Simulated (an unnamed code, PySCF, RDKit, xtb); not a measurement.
# C2H8NaOSi+: a search for the lowest isomer, part 2 of 2

Only the formula C2H8NaOSi+ is given (charge +1). Aim: find the structure of lowest free energy at 1000 K, then its properties.

xtb, the unnamed code and PySCF; isolated molecules.

## Step 10: c906a at MP2/def2-TZVPP

input.yaml reads:

```yaml
crystal:
  periodic: [false, false, false]
  atoms:
    - {symbol: C, position_ang: [0.106256, 0.614425, 1.945937]}
    - {symbol: C, position_ang: [-1.508021, -0.837348, -0.324561]}
    - {symbol: Na, position_ang: [0.263245, -3.258012, -0.662441]}
    - {symbol: O, position_ang: [1.190547, -1.431749, 0.087265]}
    - {symbol: Si, position_ang: [0.122527, -0.050640, 0.204665]}
    - {symbol: H, position_ang: [1.104673, 0.992045, 2.247187]}
    - {symbol: H, position_ang: [-0.214053, -0.153601, 2.678446]}
    - {symbol: H, position_ang: [-0.598931, 1.469204, 2.013345]}
    - {symbol: H, position_ang: [0.584454, 0.961367, -0.799972]}
    - {symbol: H, position_ang: [-2.314094, -0.074501, -0.307530]}
    - {symbol: H, position_ang: [-1.492797, -1.215746, -1.370892]}
    - {symbol: H, position_ang: [-1.843886, -1.636195, 0.373565]}
    - {symbol: H, position_ang: [2.120117, -1.248349, 0.322241]}
basis:
  gaussian:
    orbitals: def2-TZVPP
total_charge: 1
correlation:
  method: mp2
  frozen_orbitals: {Na: 1, O: 1, C: 1, H: 0, Si: 5}
```

Launch:

```bash
dft run input.yaml --threads 2 --pin off --max-ram 4350MiB --events-out events.jsonl --progress --plain --runs-dir runs
```

The log of the run (excerpt; [...] marks lines left out):

```text
Warning: RAYON_NUM_THREADS=2 ignored (pool sized by the plan → 2); use --threads N
Functional definition: HF
  name "HF"
[...]
1704 factors; integrals over basis functions are off by at most 1.1e-3 eV
[...]
mean field -16491.39684915 eV, -606.0476559359 hartree, gradient 1.1e-6 eV, S^2 0.000000; 0 other end points of the search recorded, 0 dependent functions left out
9 core orbitals not correlated: weight in the atoms' cores, before any rotation towards them, 1.000 or more for the frozen orbitals, at most 0.000 for the correlated occupied ones
reference -16491.39684915 eV, -606.0476559359 hartree; 17, 17 occupied and 253, 253 virtual orbitals, 1704 factors
second order -24.24837935 eV of doubles, -0.00000000 eV of singles
Total energy: -16515.64522850 eV, -606.9387674410 hartree
```

It took 8.4 s on 2 threads of Arm Neoverse V1, shared host; peak memory 0.77 GiB.

## Step 11: c292a at CCSD(T)/def2-SVP

input.yaml reads:

```yaml
basis:
  gaussian: {orbitals: def2-SVP}
crystal:
  periodic: [false, false, false]
  atoms:
    - {symbol: C, position_ang: [-1.721670, 0.056145, 0.888175]}
    - {symbol: C, position_ang: [-0.744333, 0.209297, -0.289327]}
    - {symbol: Na, position_ang: [0.812429, 2.653408, 0.356662]}
    - {symbol: O, position_ang: [-0.703762, 2.556078, 1.941302]}
    - {symbol: Si, position_ang: [-2.184087, 1.633805, 1.807133]}
    - {symbol: H, position_ang: [-0.708602, 3.154338, 2.712961]}
    - {symbol: H, position_ang: [-1.011816, 1.050212, -0.969986]}
    - {symbol: H, position_ang: [-3.139110, 2.470186, 1.006064]}
    - {symbol: H, position_ang: [-2.691741, 1.391319, 3.194268]}
    - {symbol: H, position_ang: [-1.332767, -0.687356, 1.615105]}
    - {symbol: H, position_ang: [-2.684732, -0.363211, 0.522096]}
    - {symbol: H, position_ang: [0.308550, 0.314221, 0.063710]}
    - {symbol: H, position_ang: [-0.727053, -0.696466, -0.927289]}
total_charge: 1
correlation: {method: ccsd_t, frozen_orbitals: {Na: 1, O: 1, C: 1, H: 0, Si: 5}}
```

Launch:

```bash
dft run input.yaml --threads 2 --pin off --max-ram 4350MiB --events-out events.jsonl --progress --plain --runs-dir runs
```

The log of the run (excerpt; [...] marks lines left out):

```text
Warning: RAYON_NUM_THREADS=2 ignored (pool sized by the plan → 2); use --threads N
[... 2 set-up lines as earlier in the session ...]
[...]
1140 factors; integrals over basis functions are off by at most 1.1e-3 eV
[...]
mean field -16481.48650485 eV, -605.6834575003 hartree, gradient 1.4e-6 eV, S^2 0.000000; 0 other end points of the search recorded, 0 dependent functions left out
9 core orbitals not correlated: weight in the atoms' cores, before any rotation towards them, 1.000 or more for the frozen orbitals, at most 0.000 for the correlated occupied ones
reference -16481.48650485 eV, -605.6834575003 hartree; 17, 17 occupied and 89, 89 virtual orbitals, 1140 factors
second order -15.90621444 eV of doubles, -0.00000000 eV of singles
cycle   1  -16.80179224 eV  change   -9.0e-1 eV  update   8.6e-2
[...]
cycle   8  -17.33103632 eV  change    1.3e-5 eV  update   2.1e-5
perturbative correction -0.43446121 eV, -0.0159661548 hartree
Total energy: -16499.25200237 eV, -606.3363274926 hartree
```

Run time: 17 s. Hardware: 2 threads of Arm Neoverse V1, shared host; peak memory 0.63 GiB.

## Step 12: The ranking

Energies in kcal/mol from c906a; G adds the thermal terms to the CCSD(T)/def2-SVP + MP2/def2-TZVPP - MP2/def2-SVP energy.

| label | SMILES | spin | PBE-D3(BJ)/def2-SVP | HF/def2-SVP | MP2/def2-SVP | CCSD(T)/def2-SVP + MP2/def2-TZVPP - MP2/def2-SVP | G | share at equilibrium | T1 |
| --- | --- | --- | --- | --- | --- | --- | --- | --- | --- |
| c906a | [CH3][SiH]([CH3])[OH][Na] ‡ | singlet | 0.0 | 0.0 | 0.0 | 0.0 | 0.0 | 100.0 % | 0.008 |
| c292c | [CH3][CH2][SiH2][OH][Na] ‡ | singlet | 14.2 | 13.4 | 13.4 | 15.2 | 16.9 | < 0.1 % | 0.008 |
| c292a | [CH3][CH2][SiH2][OH][Na] ‡ | singlet | 14.0 | 13.4 | 13.4 | 15.1 | 17.4 | < 0.1 % | 0.008 |

‡ marks the bonded skeleton alone, with all bonds drawn single: no Lewis structure was assigned that passes a check against the bond lengths.

Lowest found: c906a, `[CH3][SiH]([CH3])[OH][Na]` ‡, a singlet of point group C1. Bond lengths: Na3–O4 2.181 Å, C1–Si5 1.864 Å, C2–Si5 1.886 Å, O4–Si5 1.750 Å, C1–H6 1.109 Å, C1–H7 1.109 Å, C1–H8 1.110 Å, Si5–H9 1.499 Å, C2–H10 1.110 Å, C2–H11 1.113 Å, C2–H12 1.113 Å, O4–H13 0.976 Å. Some angles: Na3–O4–Si5 115.1°, C1–Si5–C2 113.8°, C1–Si5–O4 110.5°, C2–Si5–O4 100.3°, Na3–O4–H13 130.2°, Si5–O4–H13 114.6°, C1–Si5–H9 112.8°, C2–Si5–H9 111.1°, O4–Si5–H9 107.4°, Si5–C1–H6 111.6°.

```xyz
13

C     0.1063    0.6144    1.9459
C    -1.5080   -0.8373   -0.3246
Na    0.2632   -3.2580   -0.6624
O     1.1905   -1.4317    0.0873
Si    0.1225   -0.0506    0.2047
H     1.1047    0.9920    2.2472
H    -0.2141   -0.1536    2.6784
H    -0.5989    1.4692    2.0133
H     0.5845    0.9614   -0.8000
H    -2.3141   -0.0745   -0.3075
H    -1.4928   -1.2157   -1.3709
H    -1.8439   -1.6362    0.3736
H     2.1201   -1.2483    0.3222
```

‡ marks the bonded skeleton alone, with all bonds drawn single: no Lewis structure was assigned that passes a check against the bond lengths.

## Step 13: Density, orbitals and dipole (PBE0/def2-SVPD)

input.yaml reads:

```yaml
basis:
  gaussian:
    orbitals: def2-SVPD
crystal:
  periodic: [false, false, false]
  atoms:
    - {symbol: C, position_ang: [0.106256, 0.614425, 1.945937]}
    - {symbol: C, position_ang: [-1.508021, -0.837348, -0.324561]}
    - {symbol: Na, position_ang: [0.263245, -3.258012, -0.662441]}
    - {symbol: O, position_ang: [1.190547, -1.431749, 0.087265]}
    - {symbol: Si, position_ang: [0.122527, -0.050640, 0.204665]}
    - {symbol: H, position_ang: [1.104673, 0.992045, 2.247187]}
    - {symbol: H, position_ang: [-0.214053, -0.153601, 2.678446]}
    - {symbol: H, position_ang: [-0.598931, 1.469204, 2.013345]}
    - {symbol: H, position_ang: [0.584454, 0.961367, -0.799972]}
    - {symbol: H, position_ang: [-2.314094, -0.074501, -0.307530]}
    - {symbol: H, position_ang: [-1.492797, -1.215746, -1.370892]}
    - {symbol: H, position_ang: [-1.843886, -1.636195, 0.373565]}
    - {symbol: H, position_ang: [2.120117, -1.248349, 0.322241]}
total_charge: 1
output: {forces: true, orbitals: {seedname: orbitals}}
hamiltonian:
  xc: pbe0
magnetization:
  spin_polarized: false
```

Launch:

```bash
dft run input.yaml --threads 2 --pin off --max-ram 4350MiB --events-out events.jsonl --progress --plain --runs-dir runs
```

The log of the run (excerpt; [...] marks lines left out):

```text
Warning: RAYON_NUM_THREADS=2 ignored (pool sized by the plan → 2); use --threads N
Functional definition: PBE0
  name "PBE0"
[...]
1475 factors; their error is unknown
[...]
mean field -16524.89869565 eV, -607.2788260863 hartree, gradient 1.2e-5 eV, S^2 0.000000; 0 other end points of the search recorded, 0 dependent functions left out
[...]
reference -16524.89874298 eV, -607.2788278259 hartree; 26, 26 occupied and 143, 143 virtual orbitals, 1475 factors
[...]
Atom 8 at     0.584454     0.961367    -0.799972 Å, force    -0.036538    -0.153968     0.138908 eV/Å
Atom 9 at    -2.314094    -0.074501    -0.307530 Å, force     0.220667    -0.208497    -0.003317 eV/Å
Atom 10 at    -1.492797    -1.215746    -1.370892 Å, force     0.009190     0.085371     0.285556 eV/Å
Atom 11 at    -1.843886    -1.636195     0.373565 Å, force     0.096751     0.197583    -0.196979 eV/Å
Atom 12 at     2.120117    -1.248349     0.322241 Å, force    -0.654337    -0.178780    -0.178632 eV/Å
Dipole moment:     0.145097    -1.452587    -0.457821 e Å
```

Wall time 6.9 s (2 threads of Arm Neoverse V1, shared host).

## Step 14: Frequencies after a tight-binding relaxation (GFN2-xTB)

start.xyz reads:

```xyz
13
c906a
C      0.106256     0.614425     1.945937
C     -1.508021    -0.837348    -0.324561
Na     0.263245    -3.258012    -0.662441
O      1.190547    -1.431749     0.087265
Si     0.122527    -0.050640     0.204665
H      1.104673     0.992045     2.247187
H     -0.214053    -0.153601     2.678446
H     -0.598931     1.469204     2.013345
H      0.584454     0.961367    -0.799972
H     -2.314094    -0.074501    -0.307530
H     -1.492797    -1.215746    -1.370892
H     -1.843886    -1.636195     0.373565
H      2.120117    -1.248349     0.322241
```

Launch:

```bash
xtb start.xyz --gfn 2 --ohess tight --chrg 1
```

The log of the run (excerpt; [...] marks lines left out):

```text
[...]
         ::                     SUMMARY                     ::
         :::::::::::::::::::::::::::::::::::::::::::::::::::::
         :: total energy             -14.058843456517 Eh    ::
         :: gradient norm              0.000120188562 Eh/a0 ::
         :: HOMO-LUMO gap              2.256772968753 eV    ::
         ::.................................................::
         :: SCC energy               -14.221944650611 Eh    ::
         :: -> isotropic ES            0.173046521144 Eh    ::
         :: -> anisotropic ES         -0.001523812965 Eh    ::
         :: -> anisotropic XC          0.003665329585 Eh    ::
         :: -> dispersion             -0.006236561847 Eh    ::
         :: repulsion energy           0.163101194094 Eh    ::
         :: add. restraining           0.000000000000 Eh    ::
         :: total charge               1.000000000000 e     ::
         :::::::::::::::::::::::::::::::::::::::::::::::::::::
[...]
          | TOTAL ENERGY              -14.058843456519 Eh   |
          | TOTAL ENTHALPY            -13.953877875490 Eh   |
          | TOTAL FREE ENERGY         -13.997563335924 Eh   |
          | GRADIENT NORM               0.000120121165 Eh/α |
[...]
```

## Step 15: Electronic excitations (TD-CAM-B3LYP/def2-SVPD)

An in-house driver calls PySCF's response routines at TD-CAM-B3LYP/def2-SVPD; it has no typed input.

The log of the run:

```text
coarse grid: 11472 points
cycle   1  E = -607.4281734993  dE =  2.683e-01  |g| = 6.753e-01  |ddm| = 4.031e+00
cycle   2  E = -607.3820371467  dE =  4.614e-02  |g| = 8.585e-01  |ddm| = 1.564e+00
cycle   3  E = -607.5180219124  dE = -1.360e-01  |g| = 7.354e-02  |ddm| = 7.771e-01
cycle   4  E = -607.5190830106  dE = -1.061e-03  |g| = 2.683e-02  |ddm| = 1.264e-01
cycle   5  E = -607.5192666556  dE = -1.836e-04  |g| = 3.747e-03  |ddm| = 3.677e-02
cycle   6  E = -607.5192705632  dE = -3.908e-06  |g| = 7.037e-04  |ddm| = 8.571e-03
final grid: 99840 points
cycle   7  E = -607.6016387072  dE = -2.843e-05  |g| = 3.082e-03  |ddm| = 4.291e-02
cycle   8  E = -607.6016386851  dE =  2.206e-08  |g| = 3.246e-03  |ddm| = 7.340e-03
cycle   9  E = -607.6016408729  dE = -2.188e-06  |g| = 4.367e-04  |ddm| = 3.104e-03
cycle  10  E = -607.6016409044  dE = -3.155e-08  |g| = 1.769e-04  |ddm| = 5.446e-04
cycle  11  E = -607.6016409117  dE = -7.264e-09  |g| = 2.106e-05  |ddm| = 2.362e-04
cycle  12  E = -607.6016409118  dE = -1.377e-10  |g| = 5.078e-06  |ddm| = 4.606e-05
converged SCF energy = -607.6016409118

Static polarisability (au): isotropic 56.410, principal 52.345 55.614 61.271

Singlet excitations
state   eV       nm        f      main configurations
  1   6.8657    180.6   0.01037   H->L 0.85
  2   7.1770    172.8   0.02437   H-1->L 0.93
  3   7.8593    157.8   0.00264   H->L+1 0.64, H->L+4 0.17
  4   8.3481    148.5   0.00611   H-2->L 0.33, H-3->L 0.28, H-1->L+1 0.16
  5   8.3830    147.9   0.03028   H-1->L+1 0.52, H-2->L 0.22, H-1->L+4 0.10
  6   8.7192    142.2   0.04213   H->L+2 0.44, H-3->L 0.20
  7   8.8467    140.1   0.05804   H->L+2 0.28, H-3->L 0.27, H-2->L 0.10
  8   8.8573    140.0   0.01730   H->L+3 0.53, H->L+2 0.12, H->L+4 0.10

Triplet excitations (Tamm-Dancoff, eV): 6.7405 7.0881 7.5813
```

The roots found:

| excited state | energy (eV) | strength |
| --- | --- | --- |
| 1 | 6.866 | 0.0104 |
| 2 | 7.177 | 0.0244 |
| 3 | 7.859 | 0.0026 |
| 4 | 8.348 | 0.0061 |
| 5 | 8.383 | 0.0303 |
| 6 | 8.719 | 0.0421 |
| 7 | 8.847 | 0.0580 |
| 8 | 8.857 | 0.0173 |

## Step 16: NMR shieldings (GIAO PBE0/pcSseg-1)

An in-house driver calls PySCF's response routines at GIAO PBE0/pcSseg-1; it has no typed input.

The log of the run:

```text
coarse grid: 11472 points
cycle   1  E = -607.3536346469  dE =  2.606e-01  |g| = 7.449e-01  |ddm| = 2.931e+00
cycle   2  E = -607.2399549337  dE =  1.137e-01  |g| = 1.077e+00  |ddm| = 1.173e+00
cycle   3  E = -607.4563509015  dE = -2.164e-01  |g| = 1.099e-01  |ddm| = 8.178e-01
cycle   4  E = -607.4587220773  dE = -2.371e-03  |g| = 3.076e-02  |ddm| = 9.862e-02
cycle   5  E = -607.4589516414  dE = -2.296e-04  |g| = 4.829e-03  |ddm| = 2.522e-02
cycle   6  E = -607.4589571173  dE = -5.476e-06  |g| = 8.981e-04  |ddm| = 5.368e-03
final grid: 99840 points
cycle   7  E = -607.4982756196  dE = -2.111e-05  |g| = 9.812e-03  |ddm| = 1.773e-02
cycle   8  E = -607.4982570145  dE =  1.861e-05  |g| = 1.391e-02  |ddm| = 1.496e-02
cycle   9  E = -607.4982940314  dE = -3.702e-05  |g| = 1.207e-03  |ddm| = 9.220e-03
cycle  10  E = -607.4982942847  dE = -2.533e-07  |g| = 2.097e-04  |ddm| = 8.677e-04
cycle  11  E = -607.4982942948  dE = -1.013e-08  |g| = 5.087e-05  |ddm| = 1.857e-04
cycle  12  E = -607.4982942953  dE = -4.418e-10  |g| = 5.307e-06  |ddm| = 3.296e-05
converged SCF energy = -607.4982942953

GIAO shielding tensors (ppm)
atom      isotropic    diamagn.    paramagn.     s11        s22        s33       span
  0 C      182.617     256.037     -73.420    171.825    186.048    189.979     18.154
  1 C      185.414     257.565     -72.151    175.072    185.160    196.009     20.937
  2 Na     595.891     625.886     -29.995    580.330    584.927    622.415     42.085
  3 O      307.938     390.888     -82.950    279.165    293.004    351.645     72.480
  4 Si     321.599     879.544    -557.945    267.831    339.642    357.323     89.492
  5 H       30.018      29.063       0.954     25.744     27.168     37.141     11.397
  6 H       30.354      29.146       1.208     26.179     28.310     36.574     10.395
  7 H       30.289      29.392       0.896     25.861     27.332     37.673     11.812
  8 H       25.708      29.278      -3.570     22.741     23.583     30.798      8.057
  9 H       29.769      29.595       0.175     25.169     26.644     37.495     12.326
 10 H       30.871      30.538       0.333     26.952     28.211     37.450     10.498
 11 H       30.918      30.149       0.769     27.905     28.289     36.559      8.654
 12 H       29.479      30.169      -0.691     20.427     24.270     43.738     23.311
```

Isotropic shieldings (absolute, not shifts):

| atoms | shielding (ppm) |
| --- | --- |
| C1 | 182.6 |
| C2 | 185.4 |
| Na3 | 595.9 |
| O4 | 307.9 |
| Si5 | 321.6 |
| H6 | 30.02 |
| H7 | 30.35 |
| H8 | 30.29 |
| H9 | 25.71 |
| H10 | 29.77 |
| H11 | 30.87 |
| H12 | 30.92 |
| H13 | 29.48 |

## Step 17: One electron fewer at the same geometry (PBE0/def2-SVPD)

Changes to input.yaml since step 13:

```diff
@@ -1,4 +1 @@
-basis:
-  gaussian:
-    orbitals: def2-SVPD
 crystal:
@@ -19,7 +16,6 @@
     - {symbol: H, position_ang: [2.120117, -1.248349, 0.322241]}
-total_charge: 1
-output: {forces: true, orbitals: {seedname: orbitals}}
-hamiltonian:
-  xc: pbe0
-magnetization:
-  spin_polarized: false
+basis:
+  gaussian: {orbitals: def2-SVPD}
+total_charge: 2
+magnetization: {spin_polarized: true, initial_magnetization: 1}
+hamiltonian: {xc: {name: PBE0}}
```

Launch:

```bash
dft run input.yaml --threads 2 --pin off --max-ram 4350MiB --events-out events.jsonl --progress --plain --runs-dir runs
```

The log of the run (excerpt; [...] marks lines left out):

```text
Warning: RAYON_NUM_THREADS=2 ignored (pool sized by the plan → 2); use --threads N
[... 2 set-up lines as earlier in the session ...]
[...]
1475 factors; their error is unknown
[...]
mean field -16510.27212556 eV, -606.7413095498 hartree, gradient 1.0e-5 eV, S^2 0.758475; 2 other end points of the search recorded, 0 dependent functions left out
reference -16510.27217001 eV, -606.7413111834 hartree; 26, 25 occupied and 143, 144 virtual orbitals, 1475 factors
Total energy: -16510.27217001 eV, -606.7413111834 hartree
```

It took 15 s on 2 threads of Arm Neoverse V1, shared host; peak memory 0.58 GiB.

Difference from the parent: 14.63 eV.

## Step 18: One electron more at the same geometry (PBE0/def2-SVPD)

Changes to input.yaml since step 17:

```diff
@@ -18,4 +18,4 @@
   gaussian: {orbitals: def2-SVPD}
-total_charge: 2
 magnetization: {spin_polarized: true, initial_magnetization: 1}
 hamiltonian: {xc: {name: PBE0}}
+scf: {lower_state_search: "off"}
```

Launch:

```bash
dft run input.yaml --threads 2 --pin off --max-ram 4350MiB --events-out events.jsonl --progress --plain --runs-dir runs
```

The log of the run (excerpt; [...] marks lines left out):

```text
Warning: RAYON_NUM_THREADS=2 ignored (pool sized by the plan → 2); use --threads N
[... 2 set-up lines as earlier in the session ...]
[...]
1475 factors; their error is unknown
[...]
mean field -16528.94574969 eV, -607.4275525794 hartree, gradient 4.9e-6 eV, S^2 0.750057; 0 other end points of the search recorded, 0 dependent functions left out
reference -16528.94580035 eV, -607.4275544409 hartree; 27, 26 occupied and 142, 143 virtual orbitals, 1475 factors
Total energy: -16528.94580035 eV, -607.4275544409 hartree
Checks for a lower state left out: stability, starts, cluster_reference, orbital_swaps, neighbouring_geometries, increment
```

Run time: 6.6 s. Hardware: 2 threads of Arm Neoverse V1, shared host; peak memory 0.5 GiB.

Parent less the species with the added electron: 4.05 eV.

## Step 19: The triplet at the same geometry (PBE0/def2-SVPD)

input.yaml reads:

```yaml
crystal:
  periodic: [false, false, false]
  atoms:
    - symbol: C
      position_ang: [0.106256, 0.614425, 1.945937]
    - symbol: C
      position_ang: [-1.508021, -0.837348, -0.324561]
    - symbol: Na
      position_ang: [0.263245, -3.258012, -0.662441]
    - symbol: O
      position_ang: [1.190547, -1.431749, 0.087265]
    - symbol: Si
      position_ang: [0.122527, -0.050640, 0.204665]
    - symbol: H
      position_ang: [1.104673, 0.992045, 2.247187]
    - symbol: H
      position_ang: [-0.214053, -0.153601, 2.678446]
    - symbol: H
      position_ang: [-0.598931, 1.469204, 2.013345]
    - symbol: H
      position_ang: [0.584454, 0.961367, -0.799972]
    - symbol: H
      position_ang: [-2.314094, -0.074501, -0.307530]
    - symbol: H
      position_ang: [-1.492797, -1.215746, -1.370892]
    - symbol: H
      position_ang: [-1.843886, -1.636195, 0.373565]
    - symbol: H
      position_ang: [2.120117, -1.248349, 0.322241]
basis:
  gaussian: {orbitals: def2-SVPD}
total_charge: 1
magnetization: {spin_polarized: true, initial_magnetization: 2}
hamiltonian: {xc: {name: PBE0}}
```

Launch:

```bash
dft run input.yaml --threads 2 --pin off --max-ram 4350MiB --events-out events.jsonl --progress --plain --runs-dir runs
```

The log of the run (excerpt; [...] marks lines left out):

```text
Warning: RAYON_NUM_THREADS=2 ignored (pool sized by the plan → 2); use --threads N
[... 2 set-up lines as earlier in the session ...]
[...]
1475 factors; their error is unknown
[...]
mean field -16518.12546161 eV, -607.0299143267 hartree, gradient 6.6e-6 eV, S^2 2.008921; 5 other end points of the search recorded, 0 dependent functions left out
reference -16518.12551707 eV, -607.0299163646 hartree; 27, 25 occupied and 142, 144 virtual orbitals, 1475 factors
Total energy: -16518.12551707 eV, -607.0299163646 hartree
```

Wall time 20 s (2 threads of Arm Neoverse V1, shared host); peak memory 0.58 GiB.

It lies 6.77 eV above the singlet.

## Step 20: What came out

The summary covers parts 1 to 2.

| quantity | value |
| --- | --- |
| lowest structure found | [CH3][SiH]([CH3])[OH][Na] ‡, singlet, C1 |
| next finalist | [CH3][CH2][SiH2][OH][Na] ‡, singlet, 16.9 kcal/mol higher in G |
| share at equilibrium, among the finalists | 100.0 % |
| funnel | 85 starts, 74 minima at GFN2-xTB, 19 screening runs, 5 relaxed, 3 ranked |
| harmonic wavenumbers, lowest and highest (PBE-D3(BJ)/def2-SVP) | 60 and 3725 cm⁻¹ |
| rotational constants, same geometry | 0.1743, 0.06409, 0.05375 cm⁻¹ |
| HOMO energy (PBE0/def2-SVPD) | -12.48 eV |
| LUMO energy (PBE0/def2-SVPD) | -5.14 eV |
| HOMO–LUMO gap (PBE0/def2-SVPD) | 7.34 eV |
| lowest excitation (TD-CAM-B3LYP/def2-SVPD) | 6.87 eV (f = 0.010) |
| strongest of the states computed, same level | 8.85 eV (f = 0.058) |
| lowest triplet excitation, same level, Tamm-Dancoff | 6.74 eV |
| vertical ionisation energy | 14.63 eV |
| vertical recombination energy (electron added) | 4.05 eV |
| vertical triplet less singlet | +6.77 eV |

In words: `[CH3][SiH]([CH3])[OH][Na]` ‡ comes out lowest. Among the finalists first place is clear (16.9 kcal/mol); structures outside the list aren't covered. PBE-D3(BJ)/def2-SVP, HF/def2-SVP and MP2/def2-SVP already put its bonding pattern lowest among the structures in one piece. Lowest found is not proven lowest: the search is finite, and each finalist counts with one conformer. Patterns outside the rules of the enumeration were met only by chance. Bonds to the alkali or alkaline-earth atom are largely ionic, and its place along soft bends is ill-defined.

‡ marks the bonded skeleton alone, with all bonds drawn single: no Lewis structure was assigned that passes a check against the bond lengths.
